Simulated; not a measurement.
# BeB2P4: a trial structure relaxed, part 2 of 3

Aim: relax BeB2P4 from this start, K2NiF4 type (I4/mmm, No. 139), and see where it ends.

DFT PBE, scalar-relativistic, plane waves, PAW.

## Step 3: Coarse relaxation

File input.yaml:

```yaml
crystal:
  lattice:
    - [-1.8693317437, 1.8693317437, 6.0966393873]
    - [1.8693317437, -1.8693317437, 6.0966393873]
    - [1.8693317437, 1.8693317437, -6.0966393873]
  atoms:
    - { symbol: Be, position: [0.0, 0.0, 0.0] }
    - { symbol: B, position: [0.35377, 0.35377, 0.0] }
    - { symbol: B, position: [0.64623, 0.64623, 0.0] }
    - { symbol: P, position: [0.5, 0.0, 0.5] }
    - { symbol: P, position: [0.0, 0.5, 0.5] }
    - { symbol: P, position: [0.15331, 0.15331, 0.0] }
    - { symbol: P, position: [0.84669, 0.84669, 0.0] }
basis:
  ecutwfc: 420
kpoints:
  mp_grid: { grid: [6, 6, 6] }
hamiltonian:
  xc: pbe
scf:
  occupations: { method: gaussian, width: 0.1 }
  lower_state_search: "off"
output:
  forces: true
  stress: true
  eigenvalues: true
relax:
  adjacent_minimum: "off"
  f_tol: 0.04
  max_steps: 70
  cell: { stress_tol: 0.4 }
```

Command:

```console
$ dft run input.yaml --threads 1 --pin off --max-ram 2560MiB --backend cpu --events-out ev --progress --plain --runs-dir out
```

The program printed:

```text
Warning: RAYON_NUM_THREADS=1 ignored (pool sized by the plan → 1); use --threads N
basis.fft_grid_basis auto: the FFT boxes are laid along the combinations [[1, 0, 1], [0, 1, 1], [0, 0, 1]] of the cell's own vectors, 3.739, 3.739 and 6.645 Å long. The dense box has 25×25×45 points. Along the cell's own vectors, as sized, it would have 45×45×45, 3.24 times as many. Of the 16 symmetry operations that the crystal satisfies within crystal.symmetry.tolerance (time reversal apart; of a slab, those that keep its plane) the dense box along the cell's own vectors carries 16, and the one as laid loses 12 of those. basis.fft_grid_basis: typed keeps the cell's own vectors: state it where this run's energies or levels are differenced outside the engine with another run's, or held beside a run that keeps those vectors.
Engine: dft, aarch64-unknown-linux-gnu
Pseudopotentials: kind: paw
Pseudopotential: Be, paw, valence charge 2, recommended cutoff 420 eV (normal), Be.paw
Pseudopotential: B, paw, valence charge 3, recommended cutoff 420 eV (normal), B.paw
Pseudopotential: P, paw, valence charge 5, recommended cutoff 420 eV (normal), P.paw
Functional definition: PBE
  parameter kappa = 0.804
  parameter beta = 0.06672455060314922
  exchange = pbe_x(kappa = kappa, mu = beta*pi^2/3)
  correlation = pbe_c(beta = beta)
Crystal: 7 atoms, lattice volume = 85.216 Å³
Basis set: ecut = 420 eV, 1649 PW (Γ), FFT grids on a1+a3, a2+a3, a3, exchange–correlation on 50×50×90 points (8 copies of the dense FFT grid, shifted against one another)
Bands: 21, of which v1, the nominal top of the filled ones, is band 14 counted from 1 (13 counted from 0)
Symmetry: 16 space group operations
Space group: I4/mmm (ITA 139), of the structure as read, at distance tolerance 4.4e-5 Å
k-points: 30 of 216
Non-local potential: Be, projectors of the file, l = 0: 2, l = 1: 2, l = 2: 1
Non-local potential: B, projectors of the file, l = 0: 2, l = 1: 2, l = 2: 1
Non-local potential: P, projectors of the file, l = 0: 2, l = 1: 2, l = 2: 2
PAW form: soft (Blöchl's): semilocal exchange-correlation on the pseudo side does not see the compensation charge
PAW one-centre angular grid: Be, 110 points (default); XC on 64 Gauss nodes
PAW one-centre angular grid: B, 110 points (default); XC on 64 Gauss nodes
PAW one-centre angular grid: P, 110 points (default); XC on 64 Gauss nodes
Initial density: superposition of atomic densities (neutral atoms: chi_scale 0, normalization atom), corrected by the library's trained network
Initial wavefunctions: pseudopotential atomic-orbital guess
Functional: x = pbe(κ = 0.804, μ = 0.2195149727645171), c = pbe(β = 0.06672455060314922)
SCF iter   1: F=—  HF=-3415.268515 eV  |F-HF|=—  |Δ(HF+E_count)|=         —  Δρ=8.20e-3  dr2=1.26e-1  ethr=1.77e-3  ⟨swp⟩=8.6  Hψ=4207  notcnv=0
preconditioner: auto → Kerker (q_TF=auto, 2.266 Å⁻¹)  [metal: Δε(μ)=0.025 eV  Ē_g=8.595 eV  σ=0.100 eV  W_gap=0.14  n_scr=12 (ndim 8)  ℏωp=21.3 eV  f_vac=0.000  D(μ)=2.48/eV (n_scr^D=20)]
SCF iter   2: F=—  HF=-3415.246332 eV  |F-HF|=—  |Δ(HF+E_count)|=   2.22e-2  Δρ=3.09e-3  dr2=1.24e-2  ethr=4.50e-4  ⟨swp⟩=1.1  Hψ=872  notcnv=0
SCF iter   3: F=—  HF=-3415.244042 eV  |F-HF|=—  |Δ(HF+E_count)|=   2.29e-3  Δρ=9.20e-4  dr2=8.41e-4  ethr=4.44e-5  ⟨swp⟩=2.5  Hψ=962  notcnv=0
SCF iter   4: F=—  HF=-3415.243860 eV  |F-HF|=—  |Δ(HF+E_count)|=   1.82e-4  Δρ=1.64e-4  dr2=4.38e-5  ethr=3.00e-6  ⟨swp⟩=2.8  Hψ=1006  notcnv=0
SCF iter   5: F=—  HF=-3415.243972 eV  |F-HF|=—  |Δ(HF+E_count)|=   1.12e-4  Δρ=5.24e-5  dr2=3.44e-6  ethr=1.57e-7  ⟨swp⟩=2.8  Hψ=976  notcnv=0  defer=1
SCF iter   6: F=—  HF=-3415.243972 eV  |F-HF|=—  |Δ(HF+E_count)|=   7.80e-7  Δρ=1.42e-5  dr2=6.27e-7  ethr=1.23e-8  ⟨swp⟩=2.6  Hψ=983  notcnv=0  defer=1
SCF iter   7: F=-3415.243973 eV  HF=-3415.243973 eV  |F-HF|=4.73e-9  |Δ(HF+E_count)|=   4.68e-8  Δρ=5.20e-6  dr2=2.71e-8  ethr=3.57e-10  ⟨swp⟩=8.2  Hψ=3343  notcnv=0
SCF 1 converged in 7 iterations: F = -3415.243973 eV  dr2 = 2.71e-8
relax step   1: F+E_penalty+E_count = -3415.24397251 eV  Δ(F+E_penalty+E_count) = +0.000e0 eV  max|allowed force component| = 5.425e0 eV/Å  Δτ_max = 0.0000 Å  P = +16.807 GPa  Ω = 85.216 Å³  (7 SCF iters, dr2 threshold 1.00e-7 eV, accepted)
Crystal: 7 atoms, lattice volume = 84.715 Å³
Basis set: ecut = 420 eV, 1639 PW (Γ), FFT grids on a1+a3, a2+a3, a3, exchange–correlation on 50×50×90 points (8 copies of the dense FFT grid, shifted against one another)
Initial density: handed on by an earlier stage of this run
Initial wavefunctions: those handed on with the density
iter 1 solved again at ethr=7.03e-4 eV; its pass at ethr=3.10e-3 eV (dr2=1.97e-1 eV) is discarded
SCF iter   1: F=—  HF=-3416.939735 eV  |F-HF|=—  |Δ(HF+E_count)|=         —  Δρ=1.48e-2  dr2=2.00e-1  ethr=7.03e-4  ⟨swp⟩=1.0  Hψ=4652  notcnv=0
preconditioner: auto → Kerker (q_TF=auto, 2.269 Å⁻¹)  [metal: Δε(μ)=0.007 eV  Ē_g=8.513 eV  σ=0.100 eV  W_gap=0.04  n_scr=12 (ndim 8)  ℏωp=21.3 eV  f_vac=0.000  D(μ)=4.80/eV (n_scr^D=48)]
SCF iter   2: F=—  HF=-3416.899755 eV  |F-HF|=—  |Δ(HF+E_count)|=   4.00e-2  Δρ=8.15e-3  dr2=5.08e-2  ethr=7.03e-4  ⟨swp⟩=1.1  Hψ=632  notcnv=0
SCF iter   3: F=—  HF=-3416.885984 eV  |F-HF|=—  |Δ(HF+E_count)|=   1.38e-2  Δρ=1.30e-3  dr2=1.90e-3  ethr=1.82e-4  ⟨swp⟩=2.3  Hψ=1019  notcnv=0
SCF iter   4: F=—  HF=-3416.885614 eV  |F-HF|=—  |Δ(HF+E_count)|=   3.70e-4  Δρ=3.29e-4  dr2=1.02e-4  ethr=6.80e-6  ⟨swp⟩=2.3  Hψ=966  notcnv=0
SCF iter   5: F=—  HF=-3416.885712 eV  |F-HF|=—  |Δ(HF+E_count)|=   9.82e-5  Δρ=7.65e-5  dr2=1.23e-5  ethr=3.66e-7  ⟨swp⟩=2.0  Hψ=1037  notcnv=0
SCF iter   6: F=—  HF=-3416.885713 eV  |F-HF|=—  |Δ(HF+E_count)|=   9.48e-7  Δρ=3.12e-5  dr2=1.08e-6  ethr=4.40e-8  ⟨swp⟩=2.3  Hψ=887  notcnv=0
SCF iter   7: F=-3416.885713 eV  HF=-3416.885713 eV  |F-HF|=3.44e-8  |Δ(HF+E_count)|=   2.09e-7  Δρ=6.13e-6  dr2=7.58e-8  ethr=2.50e-9  ⟨swp⟩=5.6  Hψ=2789  notcnv=0
SCF 2 converged in 7 iterations: F = -3416.885713 eV  dr2 = 7.58e-8
relax step   2: F+E_penalty+E_count = -3416.88571330 eV  Δ(F+E_penalty+E_count) = -1.642e0 eV  max|allowed force component| = 4.063e0 eV/Å  Δτ_max = 0.1880 Å  P = +10.463 GPa  Ω = 84.715 Å³  energy of the carried Pulay correction = +2.047e-4 eV  (7 SCF iters, dr2 threshold 7.00e-7 eV, accepted)
Crystal: 7 atoms, lattice volume = 85.070 Å³
Basis set: ecut = 420 eV, 1679 PW (Γ), FFT grids on a1+a3, a2+a3, a3, exchange–correlation on 50×50×90 points (8 copies of the dense FFT grid, shifted against one another)
iter 1 solved again at ethr=2.75e-3 eV; its pass at ethr=3.10e-3 eV (dr2=7.70e-1 eV) is discarded
SCF iter   1: F=—  HF=-3418.561158 eV  |F-HF|=—  |Δ(HF+E_count)|=         —  Δρ=2.46e-2  dr2=7.89e-1  ethr=2.75e-3  ⟨swp⟩=1.0  Hψ=4783  notcnv=0
preconditioner: auto → Kerker (q_TF=auto, 2.267 Å⁻¹)  [metal: Δε(μ)=0.046 eV  Ē_g=8.526 eV  σ=0.100 eV  W_gap=0.25  n_scr=12 (ndim 8)  ℏωp=21.3 eV  f_vac=0.000  D(μ)=2.50/eV (n_scr^D=16)]
SCF iter   2: F=—  HF=-3418.398157 eV  |F-HF|=—  |Δ(HF+E_count)|=   1.63e-1  Δρ=1.25e-2  dr2=1.54e-1  ethr=2.75e-3  ⟨swp⟩=2.1  Hψ=775  notcnv=0
SCF iter   3: F=—  HF=-3418.354298 eV  |F-HF|=—  |Δ(HF+E_count)|=   4.39e-2  Δρ=2.22e-3  dr2=3.81e-3  ethr=5.52e-4  ⟨swp⟩=2.6  Hψ=1174  notcnv=0  defer=9
SCF iter   4: F=—  HF=-3418.353393 eV  |F-HF|=—  |Δ(HF+E_count)|=   9.04e-4  Δρ=5.25e-4  dr2=2.26e-4  ethr=1.36e-5  ⟨swp⟩=2.5  Hψ=1108  notcnv=0  defer=9
SCF iter   5: F=—  HF=-3418.353510 eV  |F-HF|=—  |Δ(HF+E_count)|=   1.17e-4  Δρ=1.58e-4  dr2=3.42e-5  ethr=8.08e-7  ⟨swp⟩=2.3  Hψ=1038  notcnv=0  defer=9
SCF iter   6: F=—  HF=-3418.353509 eV  |F-HF|=—  |Δ(HF+E_count)|=   1.27e-6  Δρ=3.88e-5  dr2=1.33e-6  ethr=1.22e-7  ⟨swp⟩=2.0  Hψ=899  notcnv=0  defer=9
SCF iter   7: F=-3418.353509 eV  HF=-3418.353509 eV  |F-HF|=4.02e-8  |Δ(HF+E_count)|=   3.52e-7  Δρ=7.89e-6  dr2=1.11e-7  ethr=2.50e-9  ⟨swp⟩=7.8  Hψ=2908  notcnv=0
the search or the solves at the SCF's close seem to have found levels that the self-consistency loop had missed (the run counts 1). By its estimate they hold under 1e-12 electrons; where the run keeps them, the occupations were computed again with them
SCF 3 converged in 7 iterations: F = -3418.353509 eV  dr2 = 1.11e-7
relax step   3: F+E_penalty+E_count = -3418.35350935 eV  Δ(F+E_penalty+E_count) = -1.468e0 eV  max|allowed force component| = 1.827e0 eV/Å  Δτ_max = 0.1939 Å  P = +10.589 GPa  Ω = 85.070 Å³  energy of the carried Pulay correction = +5.955e-5 eV  (7 SCF iters, dr2 threshold 7.00e-7 eV, accepted)
[... from here on, the SCF cycles and remarks between the steps are left out ...]
relax step   4: F+E_penalty+E_count = -3419.42243227 eV  Δ(F+E_penalty+E_count) = -1.069e0 eV  max|allowed force component| = 2.967e0 eV/Å  Δτ_max = 0.1948 Å  P = +11.691 GPa  Ω = 85.811 Å³  energy of the carried Pulay correction = -2.415e-4 eV  (7 SCF iters, dr2 threshold 7.00e-7 eV, accepted)
relax step   5: F+E_penalty+E_count = -3420.29637359 eV  Δ(F+E_penalty+E_count) = -8.739e-1 eV  max|allowed force component| = 1.965e0 eV/Å  Δτ_max = 0.1984 Å  P = +2.951 GPa  Ω = 89.463 Å³  energy of the carried Pulay correction = -1.688e-3 eV  (7 SCF iters, dr2 threshold 7.00e-7 eV, accepted)
relax step   6: F+E_penalty+E_count = -3421.26091775 eV  Δ(F+E_penalty+E_count) = -9.645e-1 eV  max|allowed force component| = 1.746e0 eV/Å  Δτ_max = 0.1951 Å  P = +1.178 GPa  Ω = 90.807 Å³  energy of the carried Pulay correction = -2.205e-3 eV  (6 SCF iters, dr2 threshold 7.00e-7 eV, accepted)
relax step   7: F+E_penalty+E_count = -3422.24615753 eV  Δ(F+E_penalty+E_count) = -9.852e-1 eV  max|allowed force component| = 1.764e0 eV/Å  Δτ_max = 0.1958 Å  P = +1.219 GPa  Ω = 91.063 Å³  energy of the carried Pulay correction = -2.302e-3 eV  (6 SCF iters, dr2 threshold 7.00e-7 eV, accepted)
relax step   8: F+E_penalty+E_count = -3422.07840465 eV  Δ(F+E_penalty+E_count) = +1.678e-1 eV  max|allowed force component| = 5.915e0 eV/Å  Δτ_max = 0.1966 Å  P = +6.252 GPa  Ω = 91.315 Å³  energy of the carried Pulay correction = -2.398e-3 eV  (7 SCF iters, dr2 threshold 7.00e-7 eV, rejected (line search))
relax step   9: F+E_penalty+E_count = -3422.55719432 eV  Δ(F+E_penalty+E_count) = -3.110e-1 eV  max|allowed force component| = 1.131e0 eV/Å  Δτ_max = 0.0938 Å  P = +0.409 GPa  Ω = 93.179 Å³  energy of the carried Pulay correction = -3.098e-3 eV  (8 SCF iters, accepted)
relax step  10: F+E_penalty+E_count = -3422.75390671 eV  Δ(F+E_penalty+E_count) = -1.967e-1 eV  max|allowed force component| = 5.402e-1 eV/Å  Δτ_max = 0.0975 Å  P = +0.852 GPa  Ω = 94.762 Å³  energy of the carried Pulay correction = -3.682e-3 eV  (6 SCF iters, dr2 threshold 7.00e-7 eV, accepted)
relax step  11: F+E_penalty+E_count = -3422.87071631 eV  Δ(F+E_penalty+E_count) = -1.168e-1 eV  max|allowed force component| = 4.130e-2 eV/Å  Δτ_max = 0.1277 Å  P = +0.606 GPa  Ω = 97.685 Å³  energy of the carried Pulay correction = -4.733e-3 eV  (6 SCF iters, dr2 threshold 7.00e-7 eV, accepted)
relax step  12: F+E_penalty+E_count = -3422.87544695 eV  Δ(F+E_penalty+E_count) = -4.731e-3 eV  max|allowed force component| = 8.527e-2 eV/Å  Δτ_max = 0.0160 Å  P = -0.152 GPa  Ω = 98.736 Å³  energy of the carried Pulay correction = -5.103e-3 eV  (6 SCF iters, dr2 threshold 7.00e-7 eV, accepted)
relax step  13: F+E_penalty+E_count = -3422.87586694 eV  Δ(F+E_penalty+E_count) = -4.200e-4 eV  max|allowed force component| = 2.244e-2 eV/Å  Δτ_max = 0.0134 Å  P = +0.013 GPa  Ω = 98.935 Å³  energy of the carried Pulay correction = -5.172e-3 eV  (6 SCF iters, dr2 threshold 4.54e-7 eV, accepted)
relax step  14: F+E_penalty+E_count = -3422.90901178 eV  Δ(F+E_penalty+E_count) = -3.314e-2 eV  max|allowed force component| = 2.150e-2 eV/Å  Δτ_max = 0.0000 Å  P = +0.415 GPa  Ω = 98.935 Å³  stress off target by 5.53e-1 GPa  SCF on the basis re-selected at this cell (its energy is not comparable with the rows above)  (6 SCF iters)
relax step  15: F+E_penalty+E_count = -3422.90953220 eV  Δ(F+E_penalty+E_count) = -5.204e-4 eV  max|allowed force component| = 1.717e-2 eV/Å  Δτ_max = 0.0039 Å  P = +0.206 GPa  Ω = 99.050 Å³  energy of the carried Pulay correction = -3.744e-5 eV  (6 SCF iters, dr2 threshold 7.00e-7 eV, accepted)
iter 1 solved again at ethr=1.92e-6 eV; its pass at ethr=3.10e-3 eV (dr2=5.36e-4 eV) is discarded
SCF iter   1: F=—  HF=-3422.909637 eV  |F-HF|=—  |Δ(HF+E_count)|=         —  Δρ=3.87e-6  dr2=3.08e-9  ethr=1.92e-6  ⟨swp⟩=3.2  Hψ=5812  notcnv=0
eigensolver tolerance schedule: the retry pair's looser diagonalisation over-reported the residual by 174163.87 of it (diagonalisation noise at an unbounded share of the residual, at the tolerance the schedule requests for it); recorded, not acted on — ethr = c·dr2/N_el stays at c = 1.0e-1
preconditioner: auto → Kerker (q_TF=auto, 2.210 Å⁻¹)  [metal: Δε(μ)=0.009 eV  Ē_g=8.667 eV  σ=0.100 eV  W_gap=0.05  n_scr=14 (ndim 8)  ℏωp=19.7 eV  f_vac=0.000  D(μ)=3.70/eV (n_scr^D=32)]
SCF iter   2: F=—  HF=-3422.909592 eV  |F-HF|=—  |Δ(HF+E_count)|=   4.48e-5  Δρ=2.00e-6  dr2=5.98e-10  ethr=1.10e-11  ⟨swp⟩=3.8  Hψ=1676  notcnv=0
iter 3 did not close the SCF: its close was put off for the readings that it lacked (scf_convergence_deferred on its scf_iter line)
SCF iter   3: F=-3422.909592 eV  HF=-3422.909592 eV  |F-HF|=1.45e-9  |Δ(HF+E_count)|=   5.07e-9  Δρ=9.99e-7  dr2=1.94e-10  ethr=2.13e-12  ⟨swp⟩=2.0  Hψ=1045  notcnv=0
iter 4 did not close the SCF: its close was put off for the readings that it lacked (scf_convergence_deferred on its scf_iter line)
SCF iter   4: F=-3422.909592 eV  HF=-3422.909592 eV  |F-HF|=3.64e-12  |Δ(HF+E_count)|=   1.48e-9  Δρ=8.53e-8  dr2=1.23e-11  ethr=1.00e-12  ⟨swp⟩=2.7  Hψ=1114  notcnv=0
iter 5 did not close the SCF: its close was put off for the readings that it lacked (scf_convergence_deferred on its scf_iter line)
SCF iter   5: F=-3422.909592 eV  HF=-3422.909592 eV  |F-HF|=4.55e-13  |Δ(HF+E_count)|=  8.19e-12  Δρ=2.12e-8  dr2=7.68e-13  ethr=1.00e-12  ⟨swp⟩=1.1  Hψ=634  notcnv=0
iter 6 did not close the SCF: its close was put off for the readings that it lacked (scf_convergence_deferred on its scf_iter line)
SCF iter   6: F=-3422.909592 eV  HF=-3422.909592 eV  |F-HF|=1.36e-12  |Δ(HF+E_count)|=  4.55e-13  Δρ=3.80e-9  dr2=1.42e-14  ethr=1.00e-12  ⟨swp⟩=1.2  Hψ=635  notcnv=0
SCF iter   7: F=-3422.909592 eV  HF=-3422.909592 eV  |F-HF|=1.82e-12  |Δ(HF+E_count)|=  1.82e-12  Δρ=1.89e-9  dr2=2.12e-15  ethr=1.00e-12  ⟨swp⟩=2.7  Hψ=2146  notcnv=0
SCF 16 converged in 7 iterations: F = -3422.909592 eV  dr2 = 2.12e-15
relax step  16: F+E_penalty+E_count = -3422.90959203 eV  Δ(F+E_penalty+E_count) = -5.983e-5 eV  max|allowed force component| = 1.719e-2 eV/Å  Δτ_max = 0.0000 Å  P = +0.206 GPa  Ω = 99.050 Å³  stress off target by 3.06e-1 GPa  SCF on the basis re-selected at this cell (its energy is not comparable with the rows above)  (7 SCF iters)
basis re-selected at this cell: Δ(F+E_penalty+E_count) = -5.983e-5 eV, ΔP = -0.000 GPa vs the last step (what re-selecting the basis moved, of the pressure what is left beyond the Pulay correction that the steps carried, after the strain that the cell walked since its last selection, with what the two solves' SCF thresholds leave and, on support functions, any second-order correction that the steps lacked; it is no measure of the basis error at this ecutwfc). This SCF's stress stands 3.06e-1 GPa from its target on what of the cell is left free (relax.cell.stress_tol is 4.00e-1 GPa) and its largest allowed force component is 1.72e-2 eV/Å (relax.f_tol is 4.00e-2 eV/Å): within both
SCF converged after 7 iterations
Free energy (F): -3422.909592 eV
Harris-Foulkes:  -3422.909592 eV  (|F-HF|=1.82e-12)
Internal energy: -3422.891076 eV  (E = F + TS)
E sigma→0 (E₀):  -3422.900334 eV
Entropy (-TS):   -0.018516 eV (-2.645 meV/atom)
Fermi energy:    7.064559 eV
--- Per-component energies (eV) ---
  E_band       = 42.531789
  E_kinetic    = 390.373855
  E_local      = -321.086692  (includes V_loc(G=0)·N_el)
  E_nonlocal   = 164.827270
  E_hartree    = 90.053948
  E_xc         = -325.828566
  E_vxc        = -334.865070  (∫ρ·V_xc dr)
  E_paw        = -2493.941989  (= ΣΔE_a)
  E_vpaw       = -36.825477  (= ΣTr[D̂ρ^β])
  E_aug_tail   = 0.000008  (compensation charges beyond the density's cutoff)
  E_ewald      = -927.288910
  E_smearing   = -0.018516  (= −TS)
  E_closure    = 0.000000  (closes the sum)
  Σ components = -3422.909592   (vs F -3422.909592, Δ=0.00e0)
--- Forces (eV/Å), atoms counted from 1 ---
  atom   1  Be    -0.00000000    -0.00000000     0.00000000
  atom   2  B      0.00000000     0.00000000     0.01719064
  atom   3  B     -0.00000000     0.00000000    -0.01719064
  atom   4  P      0.00000000    -0.00000000     0.00000000
  atom   5  P      0.00000000     0.00000000     0.00000000
  atom   6  P      0.00000000    -0.00000000    -0.00038492
  atom   7  P      0.00000000    -0.00000000     0.00038492
  max |Σ_I F_I| component: 5.20e-18 eV/Å
--- Stress (GPa, compression-positive) ---
        0.306468      -0.000000       0.000000
       -0.000000       0.306468       0.000000
       -0.000000       0.000000       0.003615
  P = ⅓ Tr σ = 0.2055 GPa (2.055 kbar)
--- Band table (eV; the first three rows and the last of 30) ---
  k-point 0: bands = ["-7.4371", "-3.9700", "-2.3512", "-0.6746", "0.4557", "0.4557", "1.1937", "1.7118", "4.2371", "4.2371", "4.5378", "5.9506", "5.9506", "7.0723", "7.8292", "10.1418", "10.1418", "10.2103", "10.2103", "11.3718", "11.7777"]
  k-point 1: bands = ["-7.0709", "-3.6715", "-2.5673", "-2.3217", "-0.9342", "1.0512", "2.8594", "3.3013", "3.3969", "3.9629", "4.6668", "5.6294", "6.3915", "7.1791", "7.3848", "8.0969", "9.8835", "10.2987", "10.7095", "11.9064", "12.1686"]
  k-point 2: bands = ["-6.0177", "-3.6041", "-3.0778", "-3.0436", "-2.3706", "1.3727", "1.6541", "2.3950", "3.9164", "5.1119", "5.4702", "6.1639", "6.9341", "6.9667", "7.8276", "8.6154", "9.1305", "10.4517", "12.0315", "12.5223", "12.9194"]
  k-point 29: bands = ["-7.2019", "-4.9841", "-1.5658", "-0.6943", "0.3312", "0.3312", "1.9647", "2.6723", "3.9298", "4.9470", "5.1301", "5.1301", "6.1301", "6.1301", "7.5050", "7.5050", "7.5054", "10.8398", "10.8398", "11.6426", "11.7179"]
--- Relaxed structure (14 steps of the walk, 13 accepted, 2 SCFs on fresh bases) ---
  F+E_penalty+E_count = -3422.90959203 eV   max|allowed force component| = 1.719e-2 eV/Å   (the final SCF, on the basis selected at the relaxed cell)
  cell:  # Å, volume = 99.0499 Å³
    - [-2.097190179621078, 2.0971901796210775, 5.630129914938747]
    - [2.097190179621078, -2.0971901796210775, 5.630129914938747]
    - [2.097190179621078, 2.0971901796210775, -5.630129914938747]
  atoms:
    - { symbol: Be, position: [-4.420495715006057e-19, -4.420495715005934e-19, 1.339176430335985e-32] }
    - { symbol: B, position: [0.42737398921752484, 0.42737398921752484, 9.739288205045675e-33] }
    - { symbol: B, position: [0.5726260107824752, 0.5726260107824752, 1.0086043571447041e-32] }
    - { symbol: P, position: [0.49999999999999994, -4.420495715006155e-19, 0.49999999999999994] }
    - { symbol: P, position: [-4.42049571500607e-19, 0.5, 0.5] }
    - { symbol: P, position: [0.26015541333662534, 0.26015541333662534, -7.859748129720601e-33] }
    - { symbol: P, position: [0.7398445866633744, 0.7398445866633744, -9.439511510422426e-33] }
```

Wall time 78 s (1 thread of Arm Neoverse V1, shared host); peak memory 0.38 GiB.

Step by step:

| step | energy from step 1 (eV/cell) | largest force component (eV/Å) | pressure (GPa) | volume (Å³) |
| --- | --- | --- | --- | --- |
| 1 | 0.0000 | 5.4251 | 16.81 | 85.22 |
| 2 | -1.6417 | 4.0627 | 10.46 | 84.72 |
| 3 | -3.1095 | 1.8271 | 10.59 | 85.07 |
| 4 | -4.1785 | 2.9673 | 11.69 | 85.81 |
| 5 | -5.0524 | 1.9654 | 2.95 | 89.46 |
| 6 | -6.0169 | 1.7457 | 1.18 | 90.81 |
| 7 | -7.0022 | 1.7637 | 1.22 | 91.06 |
| 8 | -6.8344 | 5.9146 | 6.25 | 91.32 |
| 9 | -7.3132 | 1.1306 | 0.41 | 93.18 |
| 10 | -7.5099 | 0.5402 | 0.85 | 94.76 |
| 11 | -7.6267 | 0.0413 | 0.61 | 97.68 |
| 12 | -7.6315 | 0.0853 | -0.15 | 98.74 |
| 13 | -7.6319 | 0.0224 | 0.01 | 98.93 |
| 14 | -7.6650 | 0.0215 | 0.42 | 98.93 |
| 15 | -7.6656 | 0.0172 | 0.21 | 99.05 |
| 16 | -7.6656 | 0.0172 | 0.21 | 99.05 |

Step 1 is the start. Steps 14, 16 each repeat the geometry before them on a plane-wave basis chosen anew, so the energy can jump there without any move. Step 8 was tried and not accepted.

Lengths and angles in the start's conventional setting:

|  | before | after | change |
| --- | --- | --- | --- |
| a (Å) | 3.739 | 4.194 | +12.2 % |
| b (Å) | 3.739 | 4.194 | +12.2 % |
| c (Å) | 12.193 | 11.260 | -7.7 % |
| volume (Å³/atom) | 12.17 | 14.15 | +16.2 % |
| shortest distance (Å) | 1.869 | 1.636 | -12.5 % |
| space group (0.01 Å) | I4/mmm | I4/mmm | same |

The run keeps the 16 symmetry operations of the start, so it could not have lowered the symmetry.

[end of part 2 of 3]
